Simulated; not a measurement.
# Ba3C2: a trial structure relaxed, part 2 of 4

Where does Ba3C2 go from the start given, Zr3Ga2 type (P4/mbm, No. 127)?

DFT PBE, scalar-relativistic, plane waves, PAW. Earlier steps stand in the parts before.

**3. Rough relaxation on the coarse mesh (candidate A)**

Input file input.yaml:

```yaml
crystal:
  lattice:
    - [8.4408406296, 0.0, 0.0]
    - [0.0, 8.4408406296, 0.0]
    - [0.0, 0.0, 4.2405202891]
  atoms:
    - { symbol: Ba, position: [0.0, 0.0, 0.0] }
    - { symbol: Ba, position: [0.5, 0.5, 0.0] }
    - { symbol: Ba, position: [0.18, 0.68, 0.5] }
    - { symbol: Ba, position: [0.32, 0.18, 0.5] }
    - { symbol: Ba, position: [0.82, 0.32, 0.5] }
    - { symbol: Ba, position: [0.68, 0.82, 0.5] }
    - { symbol: C, position: [0.38, 0.88, 0.0] }
    - { symbol: C, position: [0.12, 0.38, 0.0] }
    - { symbol: C, position: [0.62, 0.12, 0.0] }
    - { symbol: C, position: [0.88, 0.62, 0.0] }
basis:
  ecutwfc: 420
kpoints:
  mp_grid: { grid: [2, 2, 4] }
hamiltonian:
  xc: pbe
scf:
  occupations: { method: gaussian, width: 0.1 }
  lower_state_search: "off"
output:
  forces: true
  stress: true
  eigenvalues: true
relax:
  adjacent_minimum: "off"
  f_tol: 0.04
  max_steps: 70
  cell: { stress_tol: 0.4 }
```

Command:

```sh
$ dft run input.yaml --threads 1 --pin off --max-ram 2560MiB --backend cpu --events-out ev --progress --plain --runs-dir out
```

Log:

```text
Warning: RAYON_NUM_THREADS=1 ignored (pool sized by the plan → 1); use --threads N
Engine: dft, aarch64-unknown-linux-gnu
Pseudopotentials: kind: paw
Pseudopotential: Ba, paw, valence charge 10, recommended cutoff 420 eV (normal), Ba.paw
Pseudopotential: C, paw, valence charge 4, recommended cutoff 420 eV (normal), C.paw
Functional definition: PBE
  parameter kappa = 0.804
  parameter beta = 0.06672455060314922
  exchange = pbe_x(kappa = kappa, mu = beta*pi^2/3)
  correlation = pbe_c(beta = beta)
Crystal: 10 atoms, lattice volume = 302.128 Å³
Basis set: ecut = 420 eV, 5843 PW (Γ), exchange–correlation on 120×120×60 points (8 copies of the dense FFT grid, shifted against one another)
Bands: 48, of which v1, the nominal top of the filled ones, is band 38 counted from 1 (37 counted from 0)
Symmetry: 16 space group operations
Space group: P4/mbm (ITA 127), of the structure as read, at distance tolerance 6.7e-5 Å
k-points: 9 of 16
Non-local potential: Ba, projectors of the file, l = 0: 3, l = 1: 2, l = 2: 2, l = 3: 2
Non-local potential: C, projectors of the file, l = 0: 2, l = 1: 2, l = 2: 1
PAW form: soft (Blöchl's): semilocal exchange-correlation on the pseudo side does not see the compensation charge
PAW one-centre angular grid: Ba, 194 points (default); XC on 64 Gauss nodes
PAW one-centre angular grid: C, 110 points (default); XC on 64 Gauss nodes
Initial density: superposition of atomic densities (neutral atoms: chi_scale 0, normalization atom), corrected by the library's trained network
Initial wavefunctions: pseudopotential atomic-orbital guess
Functional: x = pbe(κ = 0.804, μ = 0.2195149727645171), c = pbe(β = 0.06672455060314922)
SCF iter   1: F=—  HF=-36688.441071 eV  |F-HF|=—  |Δ(HF+E_count)|=         —  Δρ=7.43e-3  dr2=4.64e-1  ethr=1.77e-3  ⟨swp⟩=15.1  Hψ=2950  notcnv=0
preconditioner: auto → Kerker (q_TF=auto, 2.168 Å⁻¹)  [metal: Δε(μ)=0.041 eV  Ē_g=9.811 eV  σ=0.100 eV  W_gap=0.23  n_scr=50 (ndim 8)  ℏωp=17.1 eV  f_vac=0.000  D(μ)=7.16/eV (n_scr^D=38)]
SCF iter   2: F=—  HF=-36688.393867 eV  |F-HF|=—  |Δ(HF+E_count)|=   4.72e-2  Δρ=1.77e-3  dr2=2.08e-2  ethr=6.11e-4  ⟨swp⟩=1.8  Hψ=531  notcnv=0  defer=1
SCF iter   3: F=—  HF=-36688.395072 eV  |F-HF|=—  |Δ(HF+E_count)|=   1.20e-3  Δρ=1.02e-3  dr2=3.56e-3  ethr=2.73e-5  ⟨swp⟩=2.0  Hψ=486  notcnv=0  defer=1
SCF iter   4: F=—  HF=-36688.395514 eV  |F-HF|=—  |Δ(HF+E_count)|=   4.42e-4  Δρ=4.66e-4  dr2=2.16e-3  ethr=4.68e-6  ⟨swp⟩=2.0  Hψ=537  notcnv=0  defer=1
SCF iter   5: F=—  HF=-36688.395347 eV  |F-HF|=—  |Δ(HF+E_count)|=   1.67e-4  Δρ=5.21e-5  dr2=1.88e-5  ethr=2.84e-6  ⟨swp⟩=1.9  Hψ=448  notcnv=0  defer=1
SCF iter   6: F=—  HF=-36688.395334 eV  |F-HF|=—  |Δ(HF+E_count)|=   1.29e-5  Δρ=1.88e-5  dr2=2.72e-6  ethr=2.47e-8  ⟨swp⟩=2.7  Hψ=738  notcnv=0  defer=4
SCF iter   7: F=—  HF=-36688.395334 eV  |F-HF|=—  |Δ(HF+E_count)|=   1.73e-7  Δρ=6.59e-6  dr2=3.54e-7  ethr=3.58e-9  ⟨swp⟩=1.0  Hψ=409  notcnv=0  defer=4
SCF iter   8: F=-36688.395334 eV  HF=-36688.395334 eV  |F-HF|=1.79e-8  |Δ(HF+E_count)|=  4.00e-10  Δρ=1.74e-6  dr2=2.69e-8  ethr=1.32e-10  ⟨swp⟩=10.4  Hψ=2023  notcnv=0
SCF 1 converged in 8 iterations: F = -36688.395334 eV  dr2 = 2.69e-8
relax step   1: F+E_penalty+E_count = -36688.39533433 eV  Δ(F+E_penalty+E_count) = +0.000e0 eV  max|allowed force component| = 8.064e-1 eV/Å  Δτ_max = 0.0000 Å  P = -4.395 GPa  Ω = 302.128 Å³  (8 SCF iters, dr2 threshold 1.00e-7 eV, accepted)
Crystal: 10 atoms, lattice volume = 279.253 Å³
Basis set: ecut = 420 eV, 5463 PW (Γ), exchange–correlation on 120×120×60 points (8 copies of the dense FFT grid, shifted against one another)
Initial density: handed on by an earlier stage of this run
Initial wavefunctions: those handed on with the density
iter 1 solved again at ethr=1.23e-3 eV; its pass at ethr=3.10e-3 eV (dr2=9.37e-1 eV) is discarded
SCF iter   1: F=—  HF=-36690.180207 eV  |F-HF|=—  |Δ(HF+E_count)|=         —  Δρ=1.06e-2  dr2=9.40e-1  ethr=1.23e-3  ⟨swp⟩=1.0  Hψ=2695  notcnv=0
preconditioner: auto → Kerker (q_TF=auto, 2.196 Å⁻¹)  [metal: Δε(μ)=0.088 eV  Ē_g=9.944 eV  σ=0.100 eV  W_gap=0.42  n_scr=50 (ndim 8)  ℏωp=17.8 eV  f_vac=0.000  D(μ)=5.00/eV (n_scr^D=30)]
SCF iter   2: F=—  HF=-36690.062627 eV  |F-HF|=—  |Δ(HF+E_count)|=   1.18e-1  Δρ=3.78e-3  dr2=1.39e-1  ethr=1.23e-3  ⟨swp⟩=2.1  Hψ=520  notcnv=0
preconditioner: auto → Resta (q_TF=auto, 2.196 Å⁻¹)  ε∞=4.2  [insulator: Δε(μ)=0.108 eV  Ē_g=9.929 eV  σ=0.100 eV  W_gap=0.54  n_scr=50 (ndim 8)  ℏωp=17.8 eV  f_vac=0.000  D(μ)=6.36/eV (n_scr^D=38)  ε∞_Penn≈4.2]
SCF iter   3: F=—  HF=-36690.041574 eV  |F-HF|=—  |Δ(HF+E_count)|=   2.11e-2  Δρ=1.79e-3  dr2=1.18e-2  ethr=1.82e-4  ⟨swp⟩=2.0  Hψ=546  notcnv=0  defer=2
SCF iter   4: F=—  HF=-36690.040107 eV  |F-HF|=—  |Δ(HF+E_count)|=   1.47e-3  Δρ=6.04e-4  dr2=3.57e-3  ethr=1.55e-5  ⟨swp⟩=2.1  Hψ=704  notcnv=0  defer=2
SCF iter   5: F=—  HF=-36690.039732 eV  |F-HF|=—  |Δ(HF+E_count)|=   3.75e-4  Δρ=9.83e-5  dr2=6.81e-5  ethr=4.70e-6  ⟨swp⟩=1.7  Hψ=442  notcnv=0  defer=2
SCF iter   6: F=—  HF=-36690.039692 eV  |F-HF|=—  |Δ(HF+E_count)|=   3.95e-5  Δρ=2.80e-5  dr2=2.50e-6  ethr=8.96e-8  ⟨swp⟩=2.6  Hψ=789  notcnv=0  defer=2
SCF iter   7: F=-36690.039694 eV  HF=-36690.039694 eV  |F-HF|=7.79e-8  |Δ(HF+E_count)|=   1.28e-6  Δρ=5.49e-6  dr2=1.73e-7  ethr=1.32e-9  ⟨swp⟩=9.6  Hψ=2234  notcnv=0
SCF 2 converged in 7 iterations: F = -36690.039694 eV  dr2 = 1.73e-7
relax step   2: F+E_penalty+E_count = -36690.03969357 eV  Δ(F+E_penalty+E_count) = -1.644e0 eV  max|allowed force component| = 6.539e-1 eV/Å  Δτ_max = 0.1950 Å  P = -3.142 GPa  Ω = 279.253 Å³  energy of the carried Pulay correction = +9.450e-3 eV  (7 SCF iters, dr2 threshold 1.00e-6 eV, accepted)
Crystal: 10 atoms, lattice volume = 258.936 Å³
Basis set: ecut = 420 eV, 5039 PW (Γ), exchange–correlation on 120×120×60 points (8 copies of the dense FFT grid, shifted against one another)
iter 1 solved again at ethr=2.70e-3 eV; its pass at ethr=3.10e-3 eV (dr2=2.05e0 eV) is discarded
SCF iter   1: F=—  HF=-36691.433790 eV  |F-HF|=—  |Δ(HF+E_count)|=         —  Δρ=1.87e-2  dr2=2.06e0  ethr=2.70e-3  ⟨swp⟩=1.0  Hψ=2648  notcnv=0
preconditioner: auto → Kerker (q_TF=auto, 2.224 Å⁻¹)  [metal: Δε(μ)=0.138 eV  Ē_g=10.153 eV  σ=0.100 eV  W_gap=0.49  n_scr=46 (ndim 8)  ℏωp=18.5 eV  f_vac=0.000  D(μ)=5.82/eV (n_scr^D=38)]
SCF iter   2: F=—  HF=-36691.161229 eV  |F-HF|=—  |Δ(HF+E_count)|=   2.73e-1  Δρ=7.54e-3  dr2=4.11e-1  ethr=2.70e-3  ⟨swp⟩=2.3  Hψ=521  notcnv=0
SCF iter   3: F=—  HF=-36691.092755 eV  |F-HF|=—  |Δ(HF+E_count)|=   6.85e-2  Δρ=2.30e-3  dr2=3.89e-2  ethr=5.41e-4  ⟨swp⟩=2.9  Hψ=619  notcnv=0  defer=10
SCF iter   4: F=—  HF=-36691.085085 eV  |F-HF|=—  |Δ(HF+E_count)|=   7.67e-3  Δρ=6.02e-4  dr2=1.97e-3  ethr=5.12e-5  ⟨swp⟩=2.1  Hψ=749  notcnv=0  defer=10
SCF iter   5: F=—  HF=-36691.085078 eV  |F-HF|=—  |Δ(HF+E_count)|=   6.38e-6  Δρ=1.58e-4  dr2=1.15e-4  ethr=2.59e-6  ⟨swp⟩=2.2  Hψ=666  notcnv=0  defer=10
SCF iter   6: F=—  HF=-36691.085050 eV  |F-HF|=—  |Δ(HF+E_count)|=   2.85e-5  Δρ=3.98e-5  dr2=5.63e-6  ethr=1.52e-7  ⟨swp⟩=2.1  Hψ=713  notcnv=0  defer=10
SCF iter   7: F=-36691.085050 eV  HF=-36691.085050 eV  |F-HF|=6.78e-8  |Δ(HF+E_count)|=   4.73e-7  Δρ=1.01e-5  dr2=5.30e-7  ethr=1.32e-9  ⟨swp⟩=10.4  Hψ=2373  notcnv=0
SCF 3 converged in 7 iterations: F = -36691.085050 eV  dr2 = 5.30e-7
relax step   3: F+E_penalty+E_count = -36691.08505018 eV  Δ(F+E_penalty+E_count) = -1.045e0 eV  max|allowed force component| = 4.327e-1 eV/Å  Δτ_max = 0.1968 Å  P = -0.930 GPa  Ω = 258.936 Å³  energy of the carried Pulay correction = +1.849e-2 eV  (7 SCF iters, dr2 threshold 1.00e-6 eV, accepted)
[... from here on, the SCF cycles and remarks between the steps are left out ...]
relax step   4: F+E_penalty+E_count = -36692.19899062 eV  Δ(F+E_penalty+E_count) = -1.114e0 eV  max|allowed force component| = 1.321e0 eV/Å  Δτ_max = 0.1969 Å  P = +0.253 GPa  Ω = 249.696 Å³  energy of the carried Pulay correction = +2.283e-2 eV  (7 SCF iters, dr2 threshold 1.00e-6 eV, accepted)
relax step   5: F+E_penalty+E_count = -36694.48703787 eV  Δ(F+E_penalty+E_count) = -2.288e0 eV  max|allowed force component| = 2.345e0 eV/Å  Δτ_max = 0.1938 Å  P = +1.015 GPa  Ω = 246.132 Å³  energy of the carried Pulay correction = +2.454e-2 eV  (7 SCF iters, dr2 threshold 1.00e-6 eV, accepted)
relax step   6: F+E_penalty+E_count = -36696.26320444 eV  Δ(F+E_penalty+E_count) = -1.776e0 eV  max|allowed force component| = 1.678e0 eV/Å  Δτ_max = 0.1949 Å  P = +7.328 GPa  Ω = 243.491 Å³  energy of the carried Pulay correction = +2.582e-2 eV  (7 SCF iters, dr2 threshold 1.00e-6 eV, accepted)
relax step   7: F+E_penalty+E_count = -36697.22813727 eV  Δ(F+E_penalty+E_count) = -9.649e-1 eV  max|allowed force component| = 5.921e-1 eV/Å  Δτ_max = 0.1711 Å  P = +0.289 GPa  Ω = 273.840 Å³  energy of the carried Pulay correction = +1.180e-2 eV  (7 SCF iters, dr2 threshold 1.00e-6 eV, accepted)
relax step   8: F+E_penalty+E_count = -36697.45536322 eV  Δ(F+E_penalty+E_count) = -2.272e-1 eV  max|allowed force component| = 3.841e-1 eV/Å  Δτ_max = 0.0076 Å  P = -0.033 GPa  Ω = 276.798 Å³  energy of the carried Pulay correction = +1.051e-2 eV  (8 SCF iters, dr2 threshold 1.00e-6 eV, accepted)
relax step   9: F+E_penalty+E_count = -36697.54802014 eV  Δ(F+E_penalty+E_count) = -9.266e-2 eV  max|allowed force component| = 1.081e-1 eV/Å  Δτ_max = 0.0500 Å  P = +0.429 GPa  Ω = 277.199 Å³  energy of the carried Pulay correction = +1.033e-2 eV  (7 SCF iters, dr2 threshold 1.00e-6 eV, accepted)
relax step  10: F+E_penalty+E_count = -36697.54997067 eV  Δ(F+E_penalty+E_count) = -1.951e-3 eV  max|allowed force component| = 4.490e-1 eV/Å  Δτ_max = 0.0167 Å  P = +0.476 GPa  Ω = 282.640 Å³  energy of the carried Pulay correction = +8.004e-3 eV  (5 SCF iters, dr2 threshold 7.30e-7 eV, accepted)
relax step  11: F+E_penalty+E_count = -36697.54828966 eV  Δ(F+E_penalty+E_count) = +1.681e-3 eV  max|allowed force component| = 1.826e-1 eV/Å  Δτ_max = 0.0287 Å  P = -0.449 GPa  Ω = 289.900 Å³  energy of the carried Pulay correction = +4.961e-3 eV  (6 SCF iters, dr2 threshold 1.00e-6 eV, accepted)
relax step  12: F+E_penalty+E_count = -36697.55817349 eV  Δ(F+E_penalty+E_count) = -9.884e-3 eV  max|allowed force component| = 1.319e-2 eV/Å  Δτ_max = 0.0191 Å  P = -0.010 GPa  Ω = 284.532 Å³  energy of the carried Pulay correction = +7.204e-3 eV  (5 SCF iters, dr2 threshold 1.00e-6 eV, accepted)
relax step  13: F+E_penalty+E_count = -36697.63953799 eV  Δ(F+E_penalty+E_count) = -8.136e-2 eV  max|allowed force component| = 2.232e-2 eV/Å  Δτ_max = 0.0000 Å  P = +0.237 GPa  Ω = 284.532 Å³  stress off target by 7.82e-1 GPa  SCF on the basis re-selected at this cell (its energy is not comparable with the rows above)  (6 SCF iters)
relax step  14: F+E_penalty+E_count = -36697.65018919 eV  Δ(F+E_penalty+E_count) = -1.065e-2 eV  max|allowed force component| = 1.750e-2 eV/Å  Δτ_max = 0.0073 Å  P = +0.115 GPa  Ω = 287.645 Å³  energy of the carried Pulay correction = -1.547e-3 eV  (6 SCF iters, dr2 threshold 1.00e-6 eV, accepted)
iter 1 solved again at ethr=2.44e-6 eV; its pass at ethr=3.10e-3 eV (dr2=1.86e-3 eV) is discarded
SCF iter   1: F=—  HF=-36697.652176 eV  |F-HF|=—  |Δ(HF+E_count)|=         —  Δρ=3.43e-5  dr2=6.05e-7  ethr=2.44e-6  ⟨swp⟩=3.1  Hψ=3533  notcnv=0
eigensolver tolerance schedule: the retry pair's looser diagonalisation over-reported the residual by 3068.12 of it (diagonalisation noise at an unbounded share of the residual, at the tolerance the schedule requests for it); recorded, not acted on — ethr = c·dr2/N_el stays at c = 1.0e-1
preconditioner: auto → Resta (q_TF=auto, 2.186 Å⁻¹)  ε∞=3.6  [insulator: Δε(μ)=0.140 eV  Ē_g=10.918 eV  σ=0.100 eV  W_gap=0.64  n_scr=46 (ndim 8)  ℏωp=17.5 eV  f_vac=0.000  D(μ)=3.34/eV (n_scr^D=10)  ε∞_Penn≈3.6]
SCF iter   2: F=—  HF=-36697.652047 eV  |F-HF|=—  |Δ(HF+E_count)|=   1.29e-4  Δρ=1.74e-5  dr2=1.47e-7  ethr=7.96e-10  ⟨swp⟩=3.6  Hψ=1073  notcnv=0
SCF iter   3: F=—  HF=-36697.652048 eV  |F-HF|=—  |Δ(HF+E_count)|=   7.28e-7  Δρ=5.82e-6  dr2=2.05e-8  ethr=1.93e-10  ⟨swp⟩=2.0  Hψ=715  notcnv=0
SCF iter   4: F=-36697.652048 eV  HF=-36697.652048 eV  |F-HF|=1.06e-9  |Δ(HF+E_count)|=   9.20e-8  Δρ=5.52e-7  dr2=1.18e-9  ethr=8.42e-12  ⟨swp⟩=9.1  Hψ=2016  notcnv=0
SCF 15 converged in 4 iterations: F = -36697.652048 eV  dr2 = 1.18e-9
relax step  15: F+E_penalty+E_count = -36697.65204771 eV  Δ(F+E_penalty+E_count) = -1.859e-3 eV  max|allowed force component| = 1.705e-2 eV/Å  Δτ_max = 0.0000 Å  P = +0.122 GPa  Ω = 287.645 Å³  stress off target by 3.10e-1 GPa  SCF on the basis re-selected at this cell (its energy is not comparable with the rows above)  (4 SCF iters)
basis re-selected at this cell: Δ(F+E_penalty+E_count) = -1.859e-3 eV, ΔP = +0.007 GPa vs the last step (what re-selecting the basis moved, of the pressure what is left beyond the Pulay correction that the steps carried, after the strain that the cell walked since its last selection, with what the two solves' SCF thresholds leave and, on support functions, any second-order correction that the steps lacked; it is no measure of the basis error at this ecutwfc). This SCF's stress stands 3.10e-1 GPa from its target on what of the cell is left free (relax.cell.stress_tol is 4.00e-1 GPa) and its largest allowed force component is 1.70e-2 eV/Å (relax.f_tol is 4.00e-2 eV/Å): within both
SCF converged after 4 iterations
Free energy (F): -36697.652048 eV
Harris-Foulkes:  -36697.652048 eV  (|F-HF|=1.06e-9)
Internal energy: -36697.635338 eV  (E = F + TS)
E sigma→0 (E₀):  -36697.643693 eV
Entropy (-TS):   -0.016710 eV (-1.671 meV/atom)
Fermi energy:    9.534942 eV
--- Per-component energies (eV) ---
  E_band       = -256.891734
  E_kinetic    = 1356.299871
  E_local      = -2083.275665  (includes V_loc(G=0)·N_el)
  E_nonlocal   = 454.703538
  E_hartree    = 651.570794
  E_xc         = -1197.981085
  E_vxc        = -1048.935541  (∫ρ·V_xc dr)
  E_paw        = -31750.489397  (= ΣΔE_a)
  E_vpaw       = -238.825843  (= ΣTr[D̂ρ^β])
  E_aug_tail   = 0.000014  (compensation charges beyond the density's cutoff)
  E_ewald      = -4128.463408
  E_smearing   = -0.016710  (= −TS)
  E_closure    = 0.000000  (closes the sum)
  Σ components = -36697.652048   (vs F -36697.652048, Δ=0.00e0)
--- Forces (eV/Å), atoms counted from 1 ---
  atom   1  Ba    -0.00000000    -0.00000000     0.00000000
  atom   2  Ba    -0.00000000    -0.00000000     0.00000000
  atom   3  Ba     0.01562157     0.01562157    -0.00000000
  atom   4  Ba    -0.01562157     0.01562157     0.00000000
  atom   5  Ba    -0.01562157    -0.01562157     0.00000000
  atom   6  Ba     0.01562157    -0.01562157    -0.00000000
  atom   7  C     -0.01704909    -0.01704909    -0.00000000
  atom   8  C      0.01704909    -0.01704909     0.00000000
  atom   9  C      0.01704909     0.01704909     0.00000000
  atom  10  C     -0.01704909     0.01704909    -0.00000000
  max |Σ_I F_I| component: 9.71e-17 eV/Å
--- Stress (GPa, compression-positive) ---
        0.027291      -0.000000      -0.000000
       -0.000000       0.027291      -0.000000
       -0.000000      -0.000000       0.310476
  P = ⅓ Tr σ = 0.1217 GPa (1.217 kbar)
--- Band table (eV; the first three rows and the last of 9) ---
  k-point 0: bands = ["-19.4610", "-19.4066", "-19.1229", "-19.0595", "-18.9386", "-18.9386", "-5.7245", "-5.3778", "-5.0757", "-5.0695", "-5.0695", "-4.7465", "-4.7465", "-4.6186", "-4.5159", "-4.4896", "-4.3809", "-4.3433", "-4.2422", "-4.2422", "-4.1534", "-4.1534", "-4.0524", "-3.8864", "-3.6130", "-3.6130", "3.6844", "3.6844", "5.2869", "5.3672", "5.3672", "5.5412", "5.6918", "6.0543", "7.7337", "8.7288", "8.7288", "9.3424", "9.4220", "9.8123", "10.0479", "10.0479", "10.1093", "10.3216", "10.7878", "11.1953", "11.1953", "11.3329"]
  k-point 1: bands = ["-19.4369", "-19.4052", "-19.1463", "-19.0578", "-18.9371", "-18.9371", "-5.6718", "-5.6052", "-5.0438", "-5.0114", "-4.9957", "-4.9957", "-4.8898", "-4.8898", "-4.7427", "-4.7136", "-4.2968", "-4.2968", "-4.0667", "-4.0572", "-4.0572", "-3.9048", "-3.8824", "-3.7871", "-3.6176", "-3.6176", "3.6466", "3.6466", "5.2971", "5.3861", "5.5645", "5.5645", "6.0263", "6.0454", "8.1927", "8.9407", "8.9407", "9.2382", "9.6678", "9.7400", "9.7400", "9.8359", "10.2035", "10.2728", "10.6431", "11.2510", "11.2510", "11.3529"]
  k-point 2: bands = ["-19.4081", "-19.4038", "-19.1744", "-19.0560", "-18.9356", "-18.9356", "-5.7066", "-5.5738", "-5.3090", "-5.2331", "-5.0800", "-5.0800", "-4.9753", "-4.7170", "-4.7170", "-4.5322", "-4.5322", "-4.4629", "-3.9327", "-3.9327", "-3.8784", "-3.8532", "-3.7066", "-3.7011", "-3.6280", "-3.6280", "3.6094", "3.6094", "5.3339", "5.7044", "5.8023", "5.8023", "5.8406", "6.0488", "8.6726", "8.6726", "8.8000", "8.8426", "9.4935", "10.0947", "10.4056", "10.4056", "10.5400", "10.9246", "11.0399", "11.0669", "11.0669", "11.3738"]
  k-point 8: bands = ["-19.4059", "-19.4059", "-19.1147", "-19.1147", "-18.9369", "-18.9369", "-5.8663", "-5.8663", "-5.0823", "-5.0823", "-5.0488", "-5.0488", "-4.6916", "-4.6916", "-4.5182", "-4.5182", "-4.3327", "-4.3327", "-4.1941", "-4.1941", "-4.0346", "-4.0346", "-3.6787", "-3.6787", "-3.6295", "-3.6295", "3.2485", "3.2485", "5.4616", "5.4616", "5.5262", "5.5262", "6.4404", "6.4404", "9.0204", "9.0204", "9.2359", "9.2359", "10.4389", "10.4389", "10.4714", "10.4714", "10.7220", "10.7220", "10.7909", "10.7909", "10.8476", "10.8476"]
--- Relaxed structure (13 steps of the walk, 13 accepted, 2 SCFs on fresh bases) ---
  F+E_penalty+E_count = -36697.65204771 eV   max|allowed force component| = 1.705e-2 eV/Å   (the final SCF, on the basis selected at the relaxed cell)
  cell:  # Å, volume = 287.6449 Å³
    - [7.443871114792994, -8.640260096864269e-34, -2.290167383667399e-33]
    - [-2.8021697860695618e-33, 7.443871114792995, 7.07876730827434e-34]
    - [-9.0712427963647e-34, 3.556240155428409e-34, 5.191095083491716]
  atoms:
    - { symbol: Ba, position: [9.633538471424296e-19, 6.846234673692189e-19, -2.218038466876258e-34] }
    - { symbol: Ba, position: [0.5, 0.5, 3.581538220300301e-34] }
    - { symbol: Ba, position: [0.1580857612510158, 0.658085761251016, 0.5] }
    - { symbol: Ba, position: [0.3419142387489841, 0.15808576125101578, 0.5] }
    - { symbol: Ba, position: [0.8419142387489839, 0.3419142387489841, 0.5] }
    - { symbol: Ba, position: [0.6580857612510161, 0.8419142387489839, 0.5] }
    - { symbol: C, position: [0.4378957532285717, 0.9378957532285719, 3.018147713925425e-34] }
    - { symbol: C, position: [0.06210424677142817, 0.4378957532285717, 3.014632330927113e-34] }
    - { symbol: C, position: [0.5621042467714281, 0.06210424677142819, 3.2665244411612264e-34] }
    - { symbol: C, position: [0.937895753228572, 0.562104246771428, 1.1127839117207175e-34] }
```

It took 3 min on 1 thread of Arm Neoverse V1, shared host; peak memory 0.53 GiB.

Relaxation path:

| step | E - E(step 1) (eV/cell) | largest force component (eV/Å) | pressure (GPa) | volume (Å³) |
| --- | --- | --- | --- | --- |
| 1 | 0.0000 | 0.8064 | -4.40 | 302.13 |
| 2 | -1.6444 | 0.6539 | -3.14 | 279.25 |
| 3 | -2.6897 | 0.4327 | -0.93 | 258.94 |
| 4 | -3.8037 | 1.3208 | 0.25 | 249.70 |
| 5 | -6.0917 | 2.3454 | 1.02 | 246.13 |
| 6 | -7.8679 | 1.6782 | 7.33 | 243.49 |
| 7 | -8.8328 | 0.5921 | 0.29 | 273.84 |
| 8 | -9.0600 | 0.3841 | -0.03 | 276.80 |
| 9 | -9.1527 | 0.1081 | 0.43 | 277.20 |
| 10 | -9.1546 | 0.4490 | 0.48 | 282.64 |
| 11 | -9.1530 | 0.1826 | -0.45 | 289.90 |
| 12 | -9.1628 | 0.0132 | -0.01 | 284.53 |
| 13 | -9.2442 | 0.0223 | 0.24 | 284.53 |
| 14 | -9.2549 | 0.0175 | 0.11 | 287.64 |
| 15 | -9.2567 | 0.0170 | 0.12 | 287.64 |

Step 1 is the start. Steps 13, 15 each repeat the geometry before them on a plane-wave basis chosen anew, so the energy can jump there without any move.

|  | before | after | change |
| --- | --- | --- | --- |
| a (Å) | 8.441 | 7.444 | -11.8 % |
| b (Å) | 8.441 | 7.444 | -11.8 % |
| c (Å) | 4.241 | 5.191 | +22.4 % |
| volume (Å³/atom) | 30.21 | 28.76 | -4.8 % |
| shortest distance (Å) | 2.865 | 1.308 | -54.4 % |
| space group (0.01 Å) | P4/mbm | P4/mbm | same |

Forces and stress were held to the start's 16 operations: a distortion of lower symmetry was not tested.

(Part 2 of 4 ends here.)
